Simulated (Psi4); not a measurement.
# C2H6AlN (SMILES CC#[N+][AlH3-]): a chain of runs

We compute a geometry optimisation (singlet C2H6AlN, PBE0/def2-SVPD), then the energy (doublet C2H6AlN+, UPBE0/def2-SVPD), then a structure relaxation (doublet C2H6AlN+, UPBE0/def2-SVPD) of C2H6AlN. 

The results are computed with Psi4 1.11.

### 1 The molecule

C2H6AlN: 10 atoms, total charge 0, spin state singlet. SMILES: `CC#[N+][AlH3-]`. The shape is that of a PBE0-D4/def2-TZVP optimisation. The run starts from this shape.

Bond lengths: C1–C2 1.442 Å, C2–N3 1.143 Å, N3–Al4 2.024 Å, C1–H5 1.091 Å, C1–H6 1.091 Å, C1–H7 1.091 Å, Al4–H8 1.600 Å, Al4–H9 1.600 Å, Al4–H10 1.600 Å. Some angles: C1–C2–N3 180.0°, C2–N3–Al4 179.8°, C2–C1–H5 109.6°, C2–C1–H6 109.7°, C2–C1–H7 109.6°, N3–Al4–H8 99.2°, N3–Al4–H9 99.2°, N3–Al4–H10 99.2°, H5–C1–H6 109.3°, H5–C1–H7 109.3°.

### 2 A geometry optimisation at PBE0/def2-SVPD (density fitting) (run 1)

File job.in:

```
memory 1.6 GB

molecule geom {
  0 1
  C     -0.999500     1.544300    -1.216600
  C     -0.344500     0.533500    -0.424400
  N      0.175300    -0.267700     0.204000
  Al     1.099600    -1.682300     1.317900
  H     -1.498900     2.258500    -0.560000
  H     -1.738400     1.077100    -1.869700
  H     -0.261100     2.069000    -1.825000
  H      0.538100    -2.991100     0.588600
  H      0.491000    -1.317100     2.752000
  H      2.621300    -1.275300     1.036200
  units angstrom
  symmetry c1
}

set {
  basis def2-SVPD
}

E, wfn = optimize("pbe0", return_wfn=True)
print_variables()
```

Run with:

```bash
$ psi4 -n 1 job.in job.out
```

job.out:

```text
[...]
  Running in c1 symmetry.
[...]
  Nuclear repulsion =  131.584283528494694
[...]
  Multiplicity = 1
[...]
  Nalpha       = 19
  Nbeta        = 19
[...]
    Number of basis functions: 132
[...]
   @DF-RKS iter   1:  -376.33596779570161   -6.21123e-01   4.66203e-03 ADIIS/DIIS
[...]
   @DF-RKS iter   7:  -376.53013982419242   -5.96856e-12   2.63858e-09 DIIS
[...]
  @DF-RKS Final Energy:  -376.53013982419242
   => Energetics <=
    Nuclear Repulsion Energy =            130.8562800177082863
    One-Electron Energy =                -776.0040674129473928
    Two-Electron Energy =                 297.5654178996763335
    DFT Exchange-Correlation Energy =     -28.9477703286296304
    Empirical Dispersion Energy =           0.0000000000000000
    VV10 Nonlocal Energy =                  0.0000000000000000
    Total Energy =                       -376.5301398241924176
[...]
 Multipole Moments:
 ------------------------------------------------------------------------------------
     Multipole            Electronic (a.u.)      Nuclear  (a.u.)        Total (a.u.)
 ------------------------------------------------------------------------------------
 L = 1.  Multiply by 2.5417464519 to convert [e a0] to [Debye]
 Dipole X            :          0.4628661           -1.9590233           -1.4961572
 Dipole Y            :         -0.7198157            3.0190720            2.2992563
 Dipole Z            :          0.5616684           -2.3679847           -1.8063163
 Magnitude           :                                                    3.2844854
[...]
  -Total Gradient:
     Atom            X                  Y                   Z
    ------   -----------------  -----------------  -----------------
       1        0.000005596831    -0.000004941907     0.000004178012
       2       -0.000017831285     0.000056871540    -0.000032852600
       3        0.000007026301    -0.000057066250     0.000026903994
       4       -0.000002469526     0.000014248722    -0.000005331379
       5        0.000007659355    -0.000007363403    -0.000001176880
       6        0.000006380483    -0.000001632818     0.000009893542
       7       -0.000002820800    -0.000008680955     0.000006410526
       8        0.000004567760    -0.000000948500     0.000004659764
       9        0.000001119784    -0.000002659502    -0.000003351298
      10       -0.000003505718     0.000001238196     0.000000506875
[...]
```

The script printed:

```text
Interior angle of 179.8 for bend B([0, 2, 3]) can't work in good torsion
Interior angle of 179.8 for bend B([0, 2, 3]) can't work in good torsion
Interior angle of 179.8 for bend B([0, 2, 3]) can't work in good torsion
Interior angle of 179.9 for bend B([0, 1, 3]) can't work in good torsion
Interior angle of 179.9 for bend B([0, 1, 3]) can't work in good torsion
Interior angle of 179.9 for bend B([0, 1, 3]) can't work in good torsion
Optimizer: Optimization complete!
```

It took 52 s on 1 thread of AMD EPYC 7R43 (Zen 3), shared host; peak memory 1 GiB.

The path in brief:

```
step  energy from the first frame kept (eV)  largest force (eV/Å)
   0                                 0.0000                0.9449
   1                                -0.0079                0.0548
   2                                -0.0079                0.0356
   3                                -0.0081                0.0035
```

After the run. Bond lengths: C1–C2 1.446 Å, C2–N3 1.151 Å, N3–Al4 2.039 Å, C1–H5 1.098 Å, C1–H6 1.098 Å, C1–H7 1.098 Å, Al4–H8 1.603 Å, Al4–H9 1.603 Å, Al4–H10 1.603 Å. Some angles: C1–C2–N3 180.0°, C2–N3–Al4 179.9°, C2–C1–H5 109.7°, C2–C1–H6 109.7°, C2–C1–H7 109.7°, N3–Al4–H8 99.2°, N3–Al4–H9 99.2°, N3–Al4–H10 99.2°, H5–C1–H6 109.3°, H5–C1–H7 109.3°.

### 3 The doublet cation: the energy at UPBE0/def2-SVPD (density fitting) (run 2)

File c2h6aln.in:

```
memory 1600 mb

molecule {
  1 2
  C     -1.006402     1.553923    -1.224601
  C     -0.348687     0.541030    -0.429822
  N      0.174943    -0.265380     0.202954
  Al     1.105070    -1.691361     1.324720
  H     -1.509752     2.273237    -0.564521
  H     -1.750207     1.083501    -1.881816
  H     -0.264309     2.082874    -1.837779
  H      0.541842    -3.001827     0.593564
  H      0.495233    -1.325890     2.761285
  H      2.629735    -1.284701     1.043144
  symmetry c1
}

set basis def2-SVPD
set reference uks

energy("pbe0")
print_variables()
```

Run with:

```bash
$ psi4 c2h6aln.in c2h6aln.out -n 1
```

c2h6aln.out:

```text
[...]
  Running in c1 symmetry.
[...]
  Nuclear repulsion =  130.856279591468592
[...]
  Multiplicity = 2
[...]
  Nalpha       = 19
  Nbeta        = 18
[...]
    Number of basis functions: 132
[...]
   @DF-UKS iter   1:  -376.02417211878446   -3.38645e-01   4.37943e-03 ADIIS/DIIS
[...]
   @DF-UKS iter  14:  -376.18472229055016   -5.96547e-08   3.58023e-07 DIIS
[...]
   @S^2 Observed:                7.631959313E-01
[...]
    Orbital Energies [Eh]
    ---------------------
    Alpha Occupied:
       1A    -56.372073     2A    -14.634219     3A    -10.532259
       4A    -10.460689     5A     -4.396857     6A     -2.932771
       7A     -2.930701     8A     -2.925408     9A     -1.170523
      10A     -0.982981    11A     -0.752700    12A     -0.699843
      13A     -0.664100    14A     -0.662681    15A     -0.637052
      16A     -0.581634    17A     -0.578351    18A     -0.550740
      19A     -0.509295
    Alpha Virtual:
      20A     -0.200585    21A     -0.196763    22A     -0.169644
      23A     -0.126732    24A     -0.120182    25A     -0.114796
[...]
  @DF-UKS Final Energy:  -376.18472229055016
   => Energetics <=
    Nuclear Repulsion Energy =            130.8562795914685921
    One-Electron Energy =                -768.3565671692350634
    Two-Electron Energy =                 290.0395472814972777
    DFT Exchange-Correlation Energy =     -28.7239819942809724
    Empirical Dispersion Energy =           0.0000000000000000
    VV10 Nonlocal Energy =                  0.0000000000000000
    Total Energy =                       -376.1847222905501553
[...]
 Multipole Moments:
 ------------------------------------------------------------------------------------
     Multipole            Electronic (a.u.)      Nuclear  (a.u.)        Total (a.u.)
 ------------------------------------------------------------------------------------
 L = 1.  Multiply by 2.5417464519 to convert [e a0] to [Debye]
 Dipole X            :          2.2577185           -1.9590220            0.2986964
 Dipole Y            :         -2.5895249            3.0190733            0.4295484
 Dipole Z            :          2.0427444           -2.3679844           -0.3252400
 Magnitude           :                                                    0.6160458
[...]
```

Wall time 27 s (1 thread of AMD EPYC 7R43 (Zen 3), shared host); peak memory 0.97 GiB.

### 4 The doublet cation: a geometry optimisation at UPBE0/def2-SVPD (density fitting) (run 3)

File job.inp:

```
memory 1600 MB

molecule system {
  1 2
  C     -1.006402     1.553923    -1.224601
  C     -0.348687     0.541030    -0.429822
  N      0.174943    -0.265380     0.202954
  Al     1.105070    -1.691361     1.324720
  H     -1.509752     2.273237    -0.564521
  H     -1.750207     1.083501    -1.881816
  H     -0.264309     2.082874    -1.837779
  H      0.541842    -3.001827     0.593564
  H      0.495233    -1.325890     2.761285
  H      2.629735    -1.284701     1.043144
  symmetry c1
}

set globals {
  reference    uks
  geom_maxiter 50
}

optimize("pbe0/def2-SVPD")
print_variables()
```

Run with:

```bash
$ psi4 job.inp job.out -n 1
```

job.out:

```text
Psi4 1.11 release

gradient() will perform analytic gradient computation.

   => Loading Basis Set <=

    Name: DEF2-SVPD
    Role: ORBITAL
    Keyword: BASIS

         ---------------------------------------------------------
                                   SCF
                              UKS Reference
                        1 Threads,   1525 MiB Core
         ---------------------------------------------------------

  ==> Geometry <==

    Molecular point group: c1
    Full point group: C1

    Geometry (in Angstrom), charge = 1, multiplicity = 2:

[... 146 lines left out ...]
   @DF-UKS iter SAD:  -375.68552674075312   -3.75686e+02   0.00000e+00
[... 8 lines left out ...]
   @DF-UKS iter   9:  -376.18468844329880   -1.24584e-05   1.67836e-05 DIIS
[... 8 lines left out ...]
   @DF-UKS iter  18:  -376.18472229894923   -5.85487e-12   5.74384e-09 DIIS
[... 64 lines left out ...]
    Nuclear Repulsion Energy =            130.8562795914685921
[... 31 lines left out ...]
 Dipole Z            :          2.0428095           -2.3679844           -0.3251749
[... 65 lines left out ...]
    Total Energy =                       -376.2221833983607553
[... 195 lines left out ...]
    Weights Tolerance      =       1.00E-15
[... 1 line left out ...]
   => Auxiliary Basis Set <=

  Basis Set: (DEF2-SVPD AUX)
    Blend: DEF2-UNIVERSAL-JKFIT
    Number of shells: 149
    Number of basis functions: 463
    Number of Cartesian functions: 546
    Spherical Harmonics?: true
    Max angular momentum: 4

  Cached 100.0% of DFT collocation blocks in 0.684 [GiB].

  Minimum eigenvalue in the overlap matrix is 1.4830046563E-04.
  Reciprocal condition number of the overlap matrix is 1.7280580576E-05.
    Using symmetric orthogonalization.

  ==> Iterations <==

                           Total Energy        Delta E     RMS |[F,P]|

   @DF-UKS iter   0:  -376.21944895891119   -3.76219e+02   3.67356e-05

[set-up sections that repeat, and orbital energies of the middle runs, are left out above]
```

The script printed:

```text
Interior angle of 179.9 for bend B([0, 2, 3]) can't work in good torsion
Interior angle of 179.9 for bend B([0, 2, 3]) can't work in good torsion
Interior angle of 179.9 for bend B([0, 2, 3]) can't work in good torsion
Interior angle of 179.9 for bend B([0, 1, 3]) can't work in good torsion
Interior angle of 179.9 for bend B([0, 1, 3]) can't work in good torsion
Interior angle of 179.9 for bend B([0, 1, 3]) can't work in good torsion
```

It took 18 min on 1 thread of AMD EPYC 7R43 (Zen 3), shared host.

Time ran out before the run finished.

### 5 What came out

| quantity | value |
| --- | --- |
| run 1, PBE0/def2-SVPD: total energy at the end | -376.53014 Eh |
| run 1, PBE0/def2-SVPD: dipole moment | 8.35 D |
| run 1, PBE0/def2-SVPD: HOMO energy | -7.15 eV |
| run 1, PBE0/def2-SVPD: LUMO energy | -0.90 eV |
| run 1, PBE0/def2-SVPD: HOMO–LUMO gap | 6.24 eV |
| doublet cation, run 2: total energy | -376.18472 Eh |
| doublet cation, run 2: HOMO energy (highest over α and β) | -12.96 eV |
| doublet cation, run 2: LUMO energy (lowest over α and β) | -11.59 eV |
| doublet cation, run 2: ⟨S²⟩ | 0.763 |
| doublet cation, run 3 | no result (timeout) |

What this shows: The optimisation (run 1, PBE0/def2-SVPD) took 4 steps and changed the energy by -0.008 eV. 1 of the 3 runs did not end normally.
